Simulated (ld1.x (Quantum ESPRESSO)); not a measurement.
# Holmium: generating and testing an ultrasoft potential

Do these settings give a usable potential? It is generated, then checked for transferability, scattering, ghosts and hardness.

The numbers are computed with ld1.x (Quantum ESPRESSO) 7.5 (PBEsol, scalar-relativistic, spin-unpolarised reference atom).

## (1) Starting point

Typed settings, in words:

* element: holmium (Ho, Z = 67)
* type: ultrasoft
* frozen core: [Kr] 4d10
* valence charge: 21
* reference configuration: 4f11 5s2 5p6 5d0 6s2 6p0
* partial waves: 5s (bound): rcut 1.65, rcutus 1.95 bohr; 6s (bound): rcut 1.65, rcutus 1.95 bohr; 5p (bound): rcut 2.50, rcutus 2.85 bohr; 6p (bound, empty): rcut 2.50, rcutus 2.85 bohr; 5d (bound, empty): rcut 2.65, rcutus 3.25 bohr; 5d channel at 4.65 Ry: rcut 2.65, rcutus 3.25 bohr; 4f (bound): rcut 0.95, rcutus 1.20 bohr; 4f channel at 2.75 Ry: rcut 0.95, rcutus 1.20 bohr
* local potential: all-electron potential smoothed inside 2.05 bohr (lloc = -1)
* core correction: not asked for
* augmentation charge: PSQ, radius 0.95 bohr

The outer shells as boxes (Hund's rule for the drawing; the calculation is spin-unpolarised):

```
[Kr] core
4d [↑↓][↑↓][↑↓][↑↓][↑↓]
4f [↑↓][↑↓][↑↓][↑↓][↑ ][↑ ][↑ ]
5s [↑↓]
5p [↑↓][↑↓][↑↓]
5d [  ][  ][  ][  ][  ]
6s [↑↓]
6p [  ][  ][  ]
```

The nodes and maxima of the atom's own shells, from an earlier all-electron run, set the scale for the radii.

All-electron outer shells of the reference configuration (PBEsol, scalar-relativistic, ld1.x):

| shell | level (eV) | outermost node (bohr) | outermost maximum (bohr) |
| --- | --- | --- | --- |
| 4p | -302.67 | 0.27 | 0.51 |
| 4d | -159.03 | 0.25 | 0.53 |
| 5s | -50.42 | 0.61 | 1.13 |
| 5p | -25.90 | 0.66 | 1.29 |
| 6s | -3.81 | 1.54 | 3.43 |
| 4f | -3.19 | – | 0.53 |
| 6p | -1.13 | 1.90 | 4.75 |
| 5d | -1.06 | 0.75 | 2.11 |

## (2) Generating the potential

Ho.in reads:

```
 &input
   title='Ho', zed=67., rel=1, dft='PBESOL', iswitch=3,
   config='[Xe] 4f11 5d0 6s2 6p0',
   nld=4, rlderiv=3.55, eminld=-6.0, emaxld=5.0, deld=0.02
 /
 &inputp
   pseudotype=3, tm=.true., lloc=-1, rcloc=2.05,
   nlcc=.false.,
   which_augfun='PSQ', rmatch_augfun=0.95,
   file_pseudopw='Ho.UPF', file_wfcaegen='ae.wfc', file_wfcncgen='nc.wfc', file_beta='beta', file_chi='chi', file_wfcusgen='us.wfc'
 /
8
5S  1  0   2.00   0.00  1.65  1.95  0.0
6S  2  0   2.00   0.00  1.65  1.95  0.0
5P  2  1   6.00   0.00  2.50  2.85  0.0
6P  3  1   0.00   0.00  2.50  2.85  0.0
5D  3  2   0.00   0.00  2.65  3.25  0.0
5D  3  2   0.00   4.65  2.65  3.25  0.0
4F  4  3  11.00   0.00  0.95  1.20  0.0
4F  4  3   0.00   2.75  0.95  1.20  0.0
 &test
   configts(1)='4f11 5s2 5p6 5d0 6s2 6p0'
 /
```

On the command line:

```sh
$ ld1.x < Ho.in > Ho.out
```

The output, Ho.out (without the banner and most projector matrices):

```text
     Program LD1 v.7.5
     --------------------------- All-electron run ----------------------------

     Ho
     scalar relativistic calculation

     atomic number is 67.00
     dft =PBESOL   lsd =0 sic =0 latt =0  beta=0.20 tr2=1.0E-14
     Exchange-correlation= PBESOL
                           (   1   4  10   8   0   0   0)
     mesh =1265 r(mesh) =  99.01857 a.u. xmin = -7.00 dx = 0.01250
     1 Ry =  13.60569312 eV, c = 137.03599908

     n l     nl                  e(Ry)          e(Ha)          e(eV)
     1 0     1S 1( 2.00)     -4077.6071     -2038.8036    -55478.6712
     2 0     2S 1( 2.00)      -682.0641      -341.0320     -9279.9548
     2 1     2P 1( 6.00)      -604.2869      -302.1434     -8221.7421
     3 0     3S 1( 2.00)      -152.3181       -76.1590     -2072.3932
     3 1     3P 1( 6.00)      -128.5556       -64.2778     -1749.0882
     4 0     4S 1( 2.00)       -30.0656       -15.0328      -409.0635
     4 1     4P 1( 6.00)       -22.2458       -11.1229      -302.6697
     3 2     3D 1(10.00)       -98.4044       -49.2022     -1338.8605
     5 0     5S 1( 2.00)        -3.7056        -1.8528       -50.4178
     5 1     5P 1( 6.00)        -1.9033        -0.9517       -25.8962
     4 2     4D 1(10.00)       -11.6885        -5.8443      -159.0303
     4 3     4F 1(11.00)        -0.2342        -0.1171        -3.1868
     5 2     5D 1( 0.00)        -0.0778        -0.0389        -1.0587
     6 0     6S 1( 2.00)        -0.2797        -0.1399        -3.8059
     6 1     6P 1( 0.00)        -0.0828        -0.0414        -1.1269

     final scf error:  9.6E-15 reached in  30 iterations

     Etot =  -25224.498643 Ry,  -12612.249321 Ha, -343196.787715 eV

     Ekin =   27281.050654 Ry,   13640.525327 Ha,  371177.603276 eV
     Encl =  -61828.697018 Ry,  -30914.348509 Ha, -841222.277822 eV
     Eh   =    9855.420429 Ry,    4927.710215 Ha,  134089.825957 eV
     Exc  =    -532.272708 Ry,    -266.136354 Ha,   -7241.939126 eV

     normalization and overlap integrals

     s(1S/1S) =  1.000000  <r> =   0.0207  <r2> =    0.0006  r(max) =   0.0132
     s(2S/2S) =  1.000000  <r> =   0.0881  <r2> =    0.0092  r(max) =   0.0749
     s(2P/2P) =  1.000000  <r> =   0.0781  <r2> =    0.0074  r(max) =   0.0605
     s(3S/3S) =  1.000000  <r> =   0.2299  <r2> =    0.0604  r(max) =   0.2113
     s(3P/3P) =  1.000000  <r> =   0.2289  <r2> =    0.0607  r(max) =   0.2086
     s(4S/4S) =  1.000000  <r> =   0.5189  <r2> =    0.3040  r(max) =   0.4821
     s(4P/4P) =  1.000000  <r> =   0.5503  <r2> =    0.3446  r(max) =   0.5068
     s(3D/3D) =  1.000000  <r> =   0.2079  <r2> =    0.0507  r(max) =   0.1687
     s(5S/5S) =  1.000000  <r> =   1.2765  <r2> =    1.8369  r(max) =   1.1278
     s(5P/5P) =  1.000000  <r> =   1.5214  <r2> =    2.6431  r(max) =   1.2941
     s(4D/4D) =  1.000000  <r> =   0.5966  <r2> =    0.4134  r(max) =   0.5261
     s(4F/4F) =  1.000001  <r> =   0.8560  <r2> =    1.0308  r(max) =   0.5261
     s(5D/5D) =  1.000000  <r> =   3.5465  <r2> =   16.4025  r(max) =   2.1071
     s(6S/6S) =  1.000000  <r> =   4.0473  <r2> =   18.6789  r(max) =   3.4308
     s(6P/6P) =  1.000000  <r> =   5.8534  <r2> =   39.7455  r(max) =   4.7484

     ------------------------ End of All-electron run ------------------------

     --------------------- Generating US pseudopotential ---------------------

      Generating local potential from pseudized AE potential:
      Matching radius rcloc =   2.0500

      Local pseudo, rcloc= 2.055 Estimated cut-off energy=     5.94 Ry
      Wfc-us  5S rcutus= 1.955  Estimated cut-off energy=    14.21 Ry
      Wfc-us  6S rcutus= 1.955  Estimated cut-off energy=    28.20 Ry
      Wfc-us  5P rcutus= 2.844  Estimated cut-off energy=    10.81 Ry
      Wfc-us  6P rcutus= 2.844  Estimated cut-off energy=    20.30 Ry
      Wfc-us  5D rcutus= 3.223  Estimated cut-off energy=    10.89 Ry
      Wfc-us  5D rcutus= 3.223  Estimated cut-off energy=   120.49 Ry
      Wfc-us  4F rcutus= 1.186  Estimated cut-off energy=   112.54 Ry
      Wfc-us  4F rcutus= 1.186  Estimated cut-off energy=   184.34 Ry

     Q pseudized with Bessel functions
     Expected ecutrho=     633.3468 due to l1=  3   l2=  3

     ------------------- End of pseudopotential generation -------------------

     [... the all-electron block is printed once more ...]


     Computing logarithmic derivative in   3.53982
     Computing logarithmic derivative in   3.53982
     Computing the partial wave expansion
     R is outside the sphere for l=    0 j= 0.00
     R is outside the sphere for l=    0 j= 0.00
     R is outside the sphere for l=    1 j= 0.00
     R is outside the sphere for l=    1 j= 0.00
     R is outside the sphere for l=    2 j= 0.00
     R is outside the sphere for l=    2 j= 0.00
     R is outside the sphere for l=    3 j= 0.00
     R is outside the sphere for l=    3 j= 0.00

     ---------------------- Testing the pseudopotential ----------------------

     Ho
     scalar relativistic calculation

     atomic number is 67.00   valence charge is 21.00
     dft =PBESOL   lsd =0 sic =0 latt =0  beta=0.20 tr2=1.0E-14
     mesh =1265 r(mesh) =  99.01857 xmin = -7.00 dx = 0.01250

     n l     nl             e AE (Ry)        e PS (Ry)    De AE-PS (Ry)
     4 3     4F   1(11.00)       -0.23422       -0.23418       -0.00004
     1 0     5S   1( 2.00)       -3.70564       -3.70561       -0.00003
     2 1     5P   1( 6.00)       -1.90334       -1.90329       -0.00005
     3 2     5D   1( 0.00)       -0.07781       -0.07780       -0.00001
     2 0     6S   1( 2.00)       -0.27972       -0.27972       -0.00001
     3 1     6P   1( 0.00)       -0.08283       -0.08283       -0.00000

     eps = 7.1E-15  iter =  9

     Etot =  -25224.498643 Ry,  -12612.249321 Ha, -343196.787715 eV
     Etotps =  -347.076736 Ry,    -173.538368 Ha,   -4722.219559 eV

     Ekin =     108.134029 Ry,      54.067014 Ha,    1471.238409 eV
     Encl =    -758.645789 Ry,    -379.322895 Ha,  -10321.901800 eV
     Ehrt =     335.760846 Ry,     167.880423 Ha,    4568.259036 eV
     Ecxc =     -34.162226 Ry,     -17.081113 Ha,    -464.800770 eV
     Epseu=       1.836405 Ry,       0.918203 Ha,      24.985565 eV

     ---------------------- End of pseudopotential test ----------------------
```

Run time: 1.9 s. Hardware: 1 thread of Neoverse-V1, shared host. (Generation and the later configuration tests together.)

Partial waves on a coarse radial grid (AE all-electron, PS pseudo):

```csv
r (bohr),6s AE,6s PS,4f AE,4f PS
0.163,-0.1024,-0.1683,0.3050,0.0066
0.325,0.1019,-0.3099,0.8798,0.0860
0.488,0.1162,-0.4063,1.0954,0.3110
0.650,-0.0552,-0.4461,1.0532,0.6038
0.813,-0.1971,-0.4303,0.9231,0.7852
0.975,-0.2480,-0.3686,0.7828,0.7704
1.138,-0.2224,-0.2754,0.6557,0.6558
1.300,-0.1492,-0.1672,0.5487,0.5487
1.463,-0.0520,-0.0553,0.4595,0.4595
1.625,0.0509,0.0514,0.3867,0.3867
1.788,0.1506,0.1509,0.3267,0.3267
1.950,0.2400,0.2400,0.2776,0.2776
2.113,0.3179,0.3179,0.2369,0.2369
2.275,0.3826,0.3826,0.2034,0.2034
2.438,0.4353,0.4353,0.1755,0.1755
2.600,0.4765,0.4765,0.1522,0.1522
2.763,0.5079,0.5079,0.1327,0.1327
2.925,0.5304,0.5304,0.1163,0.1163
3.088,0.5454,0.5454,0.1023,0.1023
3.250,0.5538,0.5538,0.0905,0.0905
3.413,0.5564,0.5564,0.0802,0.0802
3.575,0.5541,0.5541,0.0714,0.0714
3.738,0.5477,0.5477,0.0637,0.0637
3.900,0.5377,0.5377,0.0570,0.0570
4.063,0.5248,0.5248,0.0511,0.0511
4.225,0.5097,0.5097,0.0459,0.0459
```

## (3) Transferability test

Ho.test.in reads:

```
 &input
   title='Ho', zed=67., rel=1, dft='PBESOL', iswitch=2,
   config='[Xe] 4f11 5d0 6s2 6p0'
 /
 &test
   file_pseudo='Ho.UPF', nconf=8,
   configts(1)='4f11 5s2 5p6 5d0 6s2 6p0',
   configts(2)='4f11 5s2 5p6 5d0 6s1 6p0',
   configts(3)='4f11 5s2 5p6 5d0 6s0 6p0',
   configts(4)='4f10 5s2 5p6 5d0 6s0 6p0',
   configts(5)='4f11 5s1 5p6 5d0 6s2 6p0',
   configts(6)='4f12 5s2 5p6 5d0 6s0 6p0',
   configts(7)='4f10 5s2 5p6 5d1 6s1 6p0',
   configts(8)='4f11 5s2 5p6 5d0 6s0 6p2'
 /
```

On the command line:

```sh
$ ld1.x < Ho.test.in > Ho.test.out
```

Ho.test.out, the pseudopotential blocks:

```text
     ---------------------- Testing the pseudopotential ----------------------

     Ho
     scalar relativistic calculation

     atomic number is 67.00   valence charge is 21.00
     dft =PBESOL   lsd =0 sic =0 latt =0  beta=0.20 tr2=1.0E-14
     mesh =1265 r(mesh) =  99.01857 xmin = -7.00 dx = 0.01250

     n l     nl             e AE (Ry)        e PS (Ry)    De AE-PS (Ry)
     4 3     4F   1(11.00)       -0.23422       -0.23418       -0.00004
     1 0     5S   1( 2.00)       -3.70564       -3.70561       -0.00003
     2 1     5P   1( 6.00)       -1.90334       -1.90329       -0.00005
     3 2     5D   1( 0.00)       -0.07781       -0.07780       -0.00001
     2 0     6S   1( 2.00)       -0.27972       -0.27972       -0.00001
     3 1     6P   1( 0.00)       -0.08283       -0.08283       -0.00000

     eps = 9.1E-15  iter =  9

     Etot =  -25224.498643 Ry,  -12612.249321 Ha, -343196.787714 eV
     Etotps =  -347.076735 Ry,    -173.538368 Ha,   -4722.219553 eV

     Ekin =     108.134029 Ry,      54.067015 Ha,    1471.238415 eV
     Encl =    -758.645789 Ry,    -379.322895 Ha,  -10321.901798 eV
     Ehrt =     335.760846 Ry,     167.880423 Ha,    4568.259035 eV
     Ecxc =     -34.162226 Ry,     -17.081113 Ha,    -464.800770 eV
     Epseu=       1.836405 Ry,       0.918203 Ha,      24.985564 eV

     ---------------------- End of pseudopotential test ----------------------

     ---------------------- Testing the pseudopotential ----------------------

     Ho
     scalar relativistic calculation

     atomic number is 67.00   valence charge is 21.00
     dft =PBESOL   lsd =0 sic =0 latt =0  beta=0.20 tr2=1.0E-14
     mesh =1265 r(mesh) =  99.01857 xmin = -7.00 dx = 0.01250

     n l     nl             e AE (Ry)        e PS (Ry)    De AE-PS (Ry)
     4 3     4F   1(11.00)       -0.71335       -0.71501        0.00166
     1 0     5S   1( 2.00)       -4.19017       -4.19097        0.00080
     2 1     5P   1( 6.00)       -2.38671       -2.38722        0.00051
     3 2     5D   1( 0.00)       -0.49837       -0.49660       -0.00177
     2 0     6S   1( 1.00)       -0.65706       -0.65703       -0.00002
     3 1     6P   1( 0.00)       -0.39781       -0.39835        0.00054

     eps = 8.7E-17  iter = 12

     Etot =  -25224.033918 Ry,  -12612.016959 Ha, -343190.464806 eV
     Etotps =  -346.611875 Ry,    -173.305937 Ha,   -4715.894803 eV
     dEtot_ae =       0.464725 Ry
     dEtot_ps =       0.464861 Ry,   Delta E=      -0.000135 Ry

     Ekin =     107.659202 Ry,      53.829601 Ha,    1464.778069 eV
     Encl =    -748.511314 Ry,    -374.255657 Ha,  -10184.015234 eV
     Ehrt =     325.939019 Ry,     162.969510 Ha,    4434.626271 eV
     Ecxc =     -33.866797 Ry,     -16.933398 Ha,    -460.781243 eV
     Epseu=       2.168014 Ry,       1.084007 Ha,      29.497334 eV

     ---------------------- End of pseudopotential test ----------------------

     ---------------------- Testing the pseudopotential ----------------------

     Ho
     scalar relativistic calculation

     atomic number is 67.00   valence charge is 21.00
     dft =PBESOL   lsd =0 sic =0 latt =0  beta=0.20 tr2=1.0E-14
     mesh =1265 r(mesh) =  99.01857 xmin = -7.00 dx = 0.01250

     n l     nl             e AE (Ry)        e PS (Ry)    De AE-PS (Ry)
     4 3     4F   1(11.00)       -1.27202       -1.29022        0.01821  !
     1 0     5S   1( 2.00)       -4.75600       -4.76813        0.01213  !
     2 1     5P   1( 6.00)       -2.94826       -2.95652        0.00826  !
     3 2     5D   1( 0.00)       -0.98869       -0.98159       -0.00710  !
     2 0     6S   1( 0.00)       -1.06666       -1.06781        0.00116
     3 1     6P   1( 0.00)       -0.73905       -0.74456        0.00550  !

     eps = 8.3E-15  iter = 22

     Etot =  -25223.174249 Ry,  -12611.587125 Ha, -343178.768425 eV
     Etotps =  -345.751511 Ry,    -172.875755 Ha,   -4704.188950 eV
     dEtot_ae =       1.324393 Ry
     dEtot_ps =       1.325225 Ry,   Delta E=      -0.000832 Ry

     Ekin =     106.420600 Ry,      53.210300 Ha,    1447.926028 eV
     Encl =    -736.365374 Ry,    -368.182687 Ha,  -10018.761310 eV
     Ehrt =     314.740342 Ry,     157.370171 Ha,    4282.260504 eV
     Ecxc =     -33.550215 Ry,     -16.775107 Ha,    -456.473929 eV
     Epseu=       3.003137 Ry,       1.501568 Ha,      40.859758 eV

     ---------------------- End of pseudopotential test ----------------------
```

5 tests gave no usable energy difference (4f10 5s2 5p6 5d0 6s0 6p0; 4f11 5s1 5p6 5d0 6s2 6p0; 4f12 5s2 5p6 5d0 6s0 6p0; 4f10 5s2 5p6 5d1 6s1 6p0; others); the test run stopped with "negative rho".

Excitation and ionisation energies from 4f11 5s2 5p6 5d0 6s2 6p0, with the error of the potential.

| valence configuration | charge | ΔE all-electron (eV) | error AE − PS (meV) |
| --- | --- | --- | --- |
| 4f11 5s2 5p6 5d0 6s1 6p0 | +1 | 6.323 | -1.8 |
| 4f11 5s2 5p6 5d0 6s0 6p0 | +2 | 18.019 | -11 |

## (4) Does it scatter like the atom?

Taken from the files of the generation run. The phase is arctan(r·u′/u) with u = r·R, unwrapped, with energies in Ry. A pole is an energy at which the radial function vanishes at the test radius. The pseudo phase is shifted by a multiple of π to meet the all-electron one at the reference energy. Levels narrower than the energy grid can be missing from the poles. Left out: s, p, where the overlap operator is not positive , so their phases aren't trusted. The last column is the largest difference on the grid between −1 and +1 Ry.

```tsv
channel	radius (bohr)	reference (Ry)	poles AE	poles PS	window around the reference with phases within 0.05 rad (Ry)	largest difference near zero (rad)
d	3.54	-0.08	0.33, 3.68	-1.53, 0.44, 3.62	-0.2 to 0.2	0.090
f	3.54	-0.23	-0.22, 2.45	-0.22, 2.45	the whole range	0.000
```

Phases (rad) along the scan:

```csv
E (Ry),d AE,d PS,f AE,f PS
-6.00,1.455,4.594,1.460,1.460
-5.48,1.450,4.588,1.455,1.455
-4.96,1.443,4.580,1.450,1.450
-4.44,1.436,4.571,1.444,1.444
-3.92,1.427,4.559,1.437,1.437
-3.40,1.416,4.543,1.428,1.428
-2.88,1.402,4.518,1.418,1.418
-2.36,1.384,4.467,1.405,1.405
-1.84,1.357,4.063,1.388,1.388
-1.32,1.314,1.449,1.364,1.364
-0.80,1.222,1.304,1.328,1.328
-0.28,0.733,0.804,1.172,1.172
0.24,-1.500,-1.450,-1.955,-1.955
0.76,-1.771,-1.682,-2.293,-2.292
1.28,-2.078,-1.875,-3.824,-3.823
1.80,-3.557,-2.892,-4.509,-4.509
2.32,-4.418,-4.405,-4.684,-4.684
2.84,-4.596,-4.607,-4.787,-4.787
3.36,-4.677,-4.685,-4.911,-4.910
3.88,-4.732,-4.736,-5.282,-5.280
4.40,-4.782,-4.783,-7.213,-7.207
4.92,-4.845,-4.846,-7.654,-7.652
```

## (5) Plane-wave convergence, by spherical Bessel functions

A separate test, outside the generator: the pseudo-atom's Hamiltonian at the reference potential is diagonalised in spherical Bessel functions j_l(qr) that vanish at 20 bohr, with q² up to the cutoff.

No cutoffs are read. The overlap operator is not positive in s, p (lowest eigenvalue -0.762), so the test is not defined there. Ghost test: ghost state, bound below the all-electron valence or empty levels of the same l: d at -22.4 eV (s, p not tested).

## (6) Outcome

```
                                                quantity                                                     value
                                                 cutoffs                                            not determined
                                            bound ghosts                                            d at -22.36 eV
                            largest test error (AE − PS)  -11 meV, for 4f11 5s2 5p6 5d0 6s0 6p0 (5 tests unsolved)
largest phase difference near zero energy, channels read                                                 0.090 rad
         lowest eigenvalue of the overlap (Bessel basis)                                                -0.762 (p)
               density cutoff estimated by the generator                                                    633 Ry
```

In words: It has a bound ghost (d), a state that the atom doesn't have, and that rules the file out. The overlap operator is not positive definite in s, p, so a plane-wave run would break down once the basis is large enough. By total energies transferability is good where solved: the largest error is 11 meV on 18.0 eV, for 4f11 5s2 5p6 5d0 6s0 6p0. Atomic tests can pass in spite of a ghost, since they solve only for the levels asked. The test run broke off, so later configurations gave nothing; the verdict rests on few tests. No cutoffs are read. Near zero energy the largest phase difference among the channels read is 0.09 rad, in the d channel. The pseudo curves have a pole with no partner nearby in the atom's: d at -1.53 Ry. All of this concerns the isolated atom, not yet a solid.
